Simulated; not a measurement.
# Zr3CdN, relaxed

Wanted: the geometry at rest of Zr3CdN (a structure type of another compound, with these elements put in), relaxing cell and atoms, and its electronic structure there.

Method: DFT, r2SCAN, no spin polarisation, plane waves, PAW.

### 1 The cell

The structure is cubic, space group Pm-3m (No. 221). The conventional cell has a = 4.272 Å, b = 4.272 Å, c = 4.272 Å, α = 90.00°, β = 90.00°, γ = 90.00°. Cd (site symmetry m-3m) has 12 Zr at 3.02 Å as nearest neighbours. N (site symmetry m-3m) has 6 Zr at 2.14 Å as nearest neighbours. Around Zr (site symmetry 4/mmm) lie 2 N at 2.14 Å.

The coordinates stand in the input below.

It starts from an earlier solution of the starting cell (checkpoint.read).

### 2 The relaxation

Input file input.yaml:

```yaml
crystal:
  lattice:
    - [4.272477, 0.0, 0.0]
    - [0.0, 4.272477, 0.0]
    - [0.0, 0.0, 4.272477]
  atoms:
    - { symbol: Cd, position: [0.0, 0.0, 0.0] }
    - { symbol: "N", position: [0.5, 0.5, 0.5] }
    - { symbol: Zr, position: [0.5, 0.5, 0.0] }
    - { symbol: Zr, position: [0.0, 0.5, 0.5] }
    - { symbol: Zr, position: [0.5, 0.0, 0.5] }
  symmetry: { tolerance: 0.0003 }
kpoints:
  mp_grid: { grid: [8, 8, 8], shift: [0, 0, 0] }
magnetization:
  spin_polarized: false
scf:
  occupations: { method: fermi_dirac }
  lower_state_search: "off"
hamiltonian:
  pseudopotentials: { kind: paw }
  xc: r2scan
basis:
  ecutwfc: 500
  fft_grid_basis: typed
relax:
  max_steps: 80
  cell: { p_target: 0.0 }
  f_tol: 0.03
output:
  forces: true
  stress: true
  eigenvalues: true
  bader: true
  populations: true
  elf: true
  write_potential: true
  volumetric_format: npy
  dos:
    e_range: [-12, 8]
    de: 0.05
    projected: { site_lists: { Cd: [Cd], "N": ["N"], Zr: [Zr] } }
checkpoint:
  read: saved_state
```

Run with:

```
dft run input.yaml --threads 2 --pin off --max-ram 2560MiB --backend cpu --events-out ev --progress --plain --runs-dir out
```

What it wrote:

```text
Warning: RAYON_NUM_THREADS=2 ignored (pool sized by the plan → 2); use --threads N
Engine: dft, x86_64-unknown-linux-gnu
Pseudopotentials: kind: paw
Pseudopotential: Cd, paw, valence charge 20, recommended cutoff 500 eV (meta_gga), Cd.paw
Pseudopotential: N, paw, valence charge 5, recommended cutoff 500 eV (meta_gga), N.paw
Pseudopotential: Zr, paw, valence charge 12, recommended cutoff 500 eV (meta_gga), Zr.paw
Functional definition: r2SCAN
  parameter k0 = 0.174
  parameter k1 = 0.065
  parameter a1 = 4.9479
  exchange = r2scan_x(k0 = k0, k1 = k1, a1 = a1)
  correlation = r2scan_c
Crystal: 5 atoms, lattice volume = 77.990 Å³
Basis set: ecut = 500 eV, 1935 PW (Γ), exchange–correlation on 128×128×128 points (64 copies of the dense FFT grid, shifted against one another)
Bands: 37, of which v1, the nominal top of the filled ones, is band 31 counted from 1 (30 counted from 0)
Symmetry: 48 space group operations
Space group: Pm-3m (ITA 221), of the structure as read, at distance tolerance 1.3e-3 Å
k-points: 35 of 512
Non-local potential: Cd, projectors of the file, l = 0: 3, l = 1: 2, l = 2: 2, l = 3: 1
Non-local potential: N, projectors of the file, l = 0: 2, l = 1: 2, l = 2: 1
Non-local potential: Zr, projectors of the file, l = 0: 3, l = 1: 2, l = 2: 2, l = 3: 2
PAW form: soft (Blöchl's): semilocal exchange-correlation on the pseudo side does not see the compensation charge
PAW frozen core: Cd, regenerated for the run's functional (the file was generated under x = pbe(κ = 0.804, μ = 0.2195149727645171), c = pbe(β = 0.06672455060314922))
PAW frozen core: N, regenerated for the run's functional (the file was generated under x = pbe(κ = 0.804, μ = 0.2195149727645171), c = pbe(β = 0.06672455060314922))
PAW frozen core: Zr, regenerated for the run's functional (the file was generated under x = pbe(κ = 0.804, μ = 0.2195149727645171), c = pbe(β = 0.06672455060314922))
PAW one-centre angular grid: Cd, 590 points (default); XC on 160 Gauss nodes
PAW one-centre angular grid: N, 302 points (default); XC on 160 Gauss nodes
PAW one-centre angular grid: Zr, 590 points (default); XC on 160 Gauss nodes
Initial density: read from a saved state, or passed on in memory by an earlier SCF of this step, an earlier step, the calling program or the single point that the run made first
Initial wavefunctions: pseudopotential atomic-orbital guess
Functional: x = r2scan, c = r2scan; τ floored in thin density (d = 2e-4 eV/Å³)
iter 1 solved again at ethr=4.58e-6 eV; its pass at ethr=3.10e-3 eV (dr2=2.79e-3 eV) is discarded
SCF iter   1: F=-21241.522680 eV  HF=-21241.519748 eV  |F-HF|=2.93e-3  |Δ(HF+E_count)|=         —  Δρ=1.95e-3  dr2=2.53e-3  dr2_τ=6.30e-3  ethr=4.58e-6  ⟨swp⟩=2.0  Hψ=7019  notcnv=0
preconditioner: auto → Kerker (q_TF=auto, 2.619 Å⁻¹)  [metal: Δε(μ)=0.011 eV  Ē_g=8.472 eV  σ=0.100 eV  W_gap=0.03  n_scr=26 (ndim 8)  ℏωp=22.6 eV  f_vac=0.000  D(μ)=2.52/eV (n_scr^D=18)]
SCF iter   2: F=-21241.523294 eV  HF=-21241.523402 eV  |F-HF|=1.08e-4  |Δ(HF+E_count)|=   3.65e-3  Δρ=1.22e-3  dr2=1.23e-3  dr2_τ=6.02e-5  ethr=4.15e-6  ⟨swp⟩=2.0  Hψ=2257  notcnv=0
SCF iter   3: F=-21241.523591 eV  HF=-21241.523626 eV  |F-HF|=3.58e-5  |Δ(HF+E_count)|=   2.25e-4  Δρ=4.73e-4  dr2=1.44e-4  dr2_τ=2.98e-5  ethr=2.01e-6  ⟨swp⟩=2.0  Hψ=1991  notcnv=0
SCF iter   4: F=-21241.523632 eV  HF=-21241.523626 eV  |F-HF|=6.01e-6  |Δ(HF+E_count)|=   3.77e-7  Δρ=1.49e-4  dr2=1.08e-5  dr2_τ=2.27e-6  ethr=2.36e-7  ⟨swp⟩=2.0  Hψ=1918  notcnv=0
SCF iter   5: F=-21241.523630 eV  HF=-21241.523630 eV  |F-HF|=1.62e-8  |Δ(HF+E_count)|=   3.82e-6  Δρ=3.71e-5  dr2=7.31e-7  dr2_τ=5.28e-8  ethr=1.76e-8  ⟨swp⟩=2.0  Hψ=1801  notcnv=0
SCF iter   6: F=-21241.523630 eV  HF=-21241.523630 eV  |F-HF|=8.45e-9  |Δ(HF+E_count)|=   2.20e-7  Δρ=8.51e-6  dr2=5.61e-8  dr2_τ=5.13e-9  ethr=1.64e-10  ⟨swp⟩=9.0  Hψ=8661  notcnv=0
SCF 1 converged in 6 iterations: F = -21241.523630 eV  dr2 = 5.61e-8
relax step   1: F+E_penalty+E_count = -21241.52363009 eV  Δ(F+E_penalty+E_count) = +0.000e0 eV  max|allowed force component| = 2.693e-29 eV/Å  Δτ_max = 0.0000 Å  P = +30.969 GPa  Ω = 77.990 Å³  (6 SCF iters, dr2 threshold 1.00e-7 eV, accepted)
Crystal: 5 atoms, lattice volume = 89.961 Å³
Basis set: ecut = 500 eV, 2301 PW (Γ), exchange–correlation on 128×128×128 points (64 copies of the dense FFT grid, shifted against one another)
Initial density: handed on by an earlier stage of this run
Initial wavefunctions: those handed on with the density
iter 1 solved again at ethr=8.40e-4 eV; its pass at ethr=3.10e-3 eV (dr2=5.13e-1 eV) is discarded
SCF iter   1: F=-21242.244981 eV  HF=-21241.106841 eV  |F-HF|=1.14e0  |Δ(HF+E_count)|=         —  Δρ=2.02e-2  dr2=5.21e-1  dr2_τ=1.29e0  ethr=8.40e-4  ⟨swp⟩=1.1  Hψ=6906  notcnv=0
preconditioner: auto → Kerker (q_TF=auto, 2.557 Å⁻¹)  [metal: Δε(μ)=0.027 eV  Ē_g=8.017 eV  σ=0.100 eV  W_gap=0.07  n_scr=26 (ndim 8)  ℏωp=21.1 eV  f_vac=0.000  D(μ)=2.60/eV (n_scr^D=18)]
SCF iter   2: F=-21242.527276 eV  HF=-21242.646298 eV  |F-HF|=1.19e-1  |Δ(HF+E_count)|=    1.54e0  Δρ=7.57e-3  dr2=1.37e-1  dr2_τ=3.77e-3  ethr=8.40e-4  ⟨swp⟩=2.0  Hψ=2701  notcnv=0
SCF iter   3: F=-21242.596887 eV  HF=-21242.615371 eV  |F-HF|=1.85e-2  |Δ(HF+E_count)|=   3.09e-2  Δρ=3.56e-3  dr2=2.58e-2  dr2_τ=2.08e-3  ethr=2.25e-4  ⟨swp⟩=2.0  Hψ=1974  notcnv=0
SCF iter   4: F=-21242.606205 eV  HF=-21242.611156 eV  |F-HF|=4.95e-3  |Δ(HF+E_count)|=   4.21e-3  Δρ=1.77e-3  dr2=6.59e-3  dr2_τ=5.49e-4  ethr=4.22e-5  ⟨swp⟩=2.0  Hψ=2043  notcnv=0
SCF iter   5: F=-21242.609596 eV  HF=-21242.609711 eV  |F-HF|=1.14e-4  |Δ(HF+E_count)|=   1.45e-3  Δρ=4.84e-4  dr2=3.06e-4  dr2_τ=1.75e-5  ethr=1.08e-5  ⟨swp⟩=2.0  Hψ=1899  notcnv=0
SCF iter   6: F=-21242.609696 eV  HF=-21242.609694 eV  |F-HF|=2.20e-6  |Δ(HF+E_count)|=   1.65e-5  Δρ=1.35e-4  dr2=1.06e-5  dr2_τ=9.34e-7  ethr=5.02e-7  ⟨swp⟩=2.1  Hψ=1884  notcnv=0
SCF iter   7: F=-21242.609699 eV  HF=-21242.609699 eV  |F-HF|=1.56e-7  |Δ(HF+E_count)|=   4.68e-6  Δρ=2.36e-5  dr2=4.01e-7  dr2_τ=1.55e-8  ethr=8.20e-10  ⟨swp⟩=7.9  Hψ=9624  notcnv=0
SCF 2 converged in 7 iterations: F = -21242.609699 eV  dr2 = 4.01e-7
relax step   2: F+E_penalty+E_count = -21242.60969904 eV  Δ(F+E_penalty+E_count) = -1.086e0 eV  max|allowed force component| = 1.822e-29 eV/Å  Δτ_max = 0.0000 Å  P = +1.682 GPa  Ω = 89.961 Å³  energy of the carried Pulay correction = -8.765e-3 eV  (7 SCF iters, dr2 threshold 5.00e-7 eV, accepted)
Crystal: 5 atoms, lattice volume = 90.761 Å³
Basis set: ecut = 500 eV, 2325 PW (Γ), exchange–correlation on 128×128×128 points (64 copies of the dense FFT grid, shifted against one another)
iter 1 solved again at ethr=3.00e-6 eV; its pass at ethr=3.10e-3 eV (dr2=1.83e-3 eV) is discarded
SCF iter   1: F=-21242.613016 eV  HF=-21242.607416 eV  |F-HF|=5.60e-3  |Δ(HF+E_count)|=         —  Δρ=1.06e-3  dr2=1.48e-3  dr2_τ=4.45e-3  ethr=3.00e-6  ⟨swp⟩=2.0  Hψ=6298  notcnv=0
preconditioner: auto → Kerker (q_TF=auto, 2.553 Å⁻¹)  [metal: Δε(μ)=0.014 eV  Ē_g=7.839 eV  σ=0.100 eV  W_gap=0.04  n_scr=26 (ndim 8)  ℏωp=21.0 eV  f_vac=0.000  D(μ)=2.77/eV (n_scr^D=18)]
SCF iter   2: F=-21242.613987 eV  HF=-21242.614283 eV  |F-HF|=2.96e-4  |Δ(HF+E_count)|=   6.87e-3  Δρ=3.86e-4  dr2=3.47e-4  dr2_τ=6.48e-6  ethr=2.43e-6  ⟨swp⟩=2.0  Hψ=2501  notcnv=0
SCF iter   3: F=-21242.614171 eV  HF=-21242.614214 eV  |F-HF|=4.25e-5  |Δ(HF+E_count)|=   6.94e-5  Δρ=1.87e-4  dr2=6.08e-5  dr2_τ=5.79e-6  ethr=5.68e-7  ⟨swp⟩=2.0  Hψ=1733  notcnv=0
SCF iter   4: F=-21242.614192 eV  HF=-21242.614204 eV  |F-HF|=1.17e-5  |Δ(HF+E_count)|=   9.84e-6  Δρ=8.11e-5  dr2=1.61e-5  dr2_τ=1.36e-6  ethr=9.96e-8  ⟨swp⟩=2.0  Hψ=1780  notcnv=0
SCF iter   5: F=-21242.614200 eV  HF=-21242.614200 eV  |F-HF|=1.73e-7  |Δ(HF+E_count)|=   3.27e-6  Δρ=2.29e-5  dr2=6.16e-7  dr2_τ=3.49e-8  ethr=2.63e-8  ⟨swp⟩=2.0  Hψ=1632  notcnv=0
SCF iter   6: F=-21242.614200 eV  HF=-21242.614200 eV  |F-HF|=8.95e-10  |Δ(HF+E_count)|=   9.77e-9  Δρ=6.25e-6  dr2=2.57e-8  dr2_τ=2.11e-9  ethr=8.20e-10  ⟨swp⟩=9.2  Hψ=8484  notcnv=0
SCF 3 converged in 6 iterations: F = -21242.614200 eV  dr2 = 2.57e-8
relax step   3: F+E_penalty+E_count = -21242.61420042 eV  Δ(F+E_penalty+E_count) = -4.501e-3 eV  max|allowed force component| = 2.587e-29 eV/Å  Δτ_max = 0.0000 Å  P = +0.351 GPa  Ω = 90.761 Å³  energy of the carried Pulay correction = -9.306e-3 eV  (6 SCF iters, dr2 threshold 5.00e-7 eV, accepted)
Crystal: 5 atoms, lattice volume = 90.974 Å³
iter 1 solved again at ethr=2.05e-7 eV; its pass at ethr=3.10e-3 eV (dr2=1.25e-4 eV) is discarded
SCF iter   1: F=-21242.614213 eV  HF=-21242.613816 eV  |F-HF|=3.97e-4  |Δ(HF+E_count)|=         —  Δρ=2.76e-4  dr2=1.01e-4  dr2_τ=3.11e-4  ethr=2.05e-7  ⟨swp⟩=2.0  Hψ=6069  notcnv=0
preconditioner: auto → Kerker (q_TF=auto, 2.552 Å⁻¹)  [metal: Δε(μ)=0.012 eV  Ē_g=7.822 eV  σ=0.100 eV  W_gap=0.03  n_scr=26 (ndim 8)  ℏωp=21.0 eV  f_vac=0.000  D(μ)=2.79/eV (n_scr^D=18)]
SCF iter   2: F=-21242.614280 eV  HF=-21242.614300 eV  |F-HF|=2.00e-5  |Δ(HF+E_count)|=   4.84e-4  Δρ=1.00e-4  dr2=2.36e-5  dr2_τ=4.30e-7  ethr=1.66e-7  ⟨swp⟩=2.0  Hψ=2361  notcnv=0
SCF iter   3: F=-21242.614292 eV  HF=-21242.614295 eV  |F-HF|=2.86e-6  |Δ(HF+E_count)|=   4.71e-6  Δρ=4.90e-5  dr2=4.12e-6  dr2_τ=3.97e-7  ethr=3.87e-8  ⟨swp⟩=2.0  Hψ=1733  notcnv=0
SCF iter   4: F=-21242.614293 eV  HF=-21242.614294 eV  |F-HF|=7.84e-7  |Δ(HF+E_count)|=   6.56e-7  Δρ=2.11e-5  dr2=1.08e-6  dr2_τ=9.32e-8  ethr=6.75e-9  ⟨swp⟩=2.0  Hψ=1780  notcnv=0
SCF iter   5: F=-21242.614294 eV  HF=-21242.614294 eV  |F-HF|=1.16e-8  |Δ(HF+E_count)|=   2.15e-7  Δρ=5.92e-6  dr2=4.10e-8  dr2_τ=2.31e-9  ethr=5.05e-10  ⟨swp⟩=8.8  Hψ=8185  notcnv=0
SCF 4 converged in 5 iterations: F = -21242.614294 eV  dr2 = 4.10e-8
relax step   4: F+E_penalty+E_count = -21242.61429400 eV  Δ(F+E_penalty+E_count) = -9.358e-5 eV  max|allowed force component| = 1.004e-29 eV/Å  Δτ_max = 0.0000 Å  P = +0.007 GPa  Ω = 90.974 Å³  energy of the carried Pulay correction = -9.449e-3 eV  (5 SCF iters, dr2 threshold 3.08e-7 eV, accepted)
Basis set: ecut = 500 eV, 2325 PW (Γ), exchange–correlation on 144×144×144 points (64 copies of the dense FFT grid, shifted against one another)
Initial wavefunctions: pseudopotential atomic-orbital guess (no wavefunctions were taken with the density)
iter 1 solved again at ethr=6.54e-8 eV; its pass at ethr=3.10e-3 eV (dr2=3.99e-5 eV) is discarded
SCF iter   1: F=-21242.625611 eV  HF=-21242.625522 eV  |F-HF|=8.85e-5  |Δ(HF+E_count)|=         —  Δρ=5.46e-4  dr2=3.10e-5  dr2_τ=2.93e-4  ethr=6.54e-8  ⟨swp⟩=3.4  Hψ=8175  notcnv=0
preconditioner: auto → Kerker (q_TF=auto, 2.552 Å⁻¹)  [metal: Δε(μ)=0.012 eV  Ē_g=7.820 eV  σ=0.100 eV  W_gap=0.03  n_scr=26 (ndim 8)  ℏωp=21.0 eV  f_vac=0.000  D(μ)=2.79/eV (n_scr^D=18)]
SCF iter   2: F=-21242.625624 eV  HF=-21242.625604 eV  |F-HF|=1.94e-5  |Δ(HF+E_count)|=   8.19e-5  Δρ=2.91e-4  dr2=8.84e-6  dr2_τ=1.18e-5  ethr=5.09e-8  ⟨swp⟩=2.8  Hψ=2475  notcnv=0
SCF iter   3: F=-21242.625612 eV  HF=-21242.625612 eV  |F-HF|=1.11e-9  |Δ(HF+E_count)|=   7.96e-6  Δρ=2.03e-5  dr2=1.73e-7  dr2_τ=9.07e-8  ethr=1.45e-8  ⟨swp⟩=3.0  Hψ=2533  notcnv=0
```

(Part 1 of 2 ends here.)

The run behind this (5 atoms in its input) took 41 s (wall time) on 2 threads of Intel Xeon 6975P-C (Granite Rapids), with a peak memory of 0.74 GiB. The host was shared with other jobs. The program was a development build.
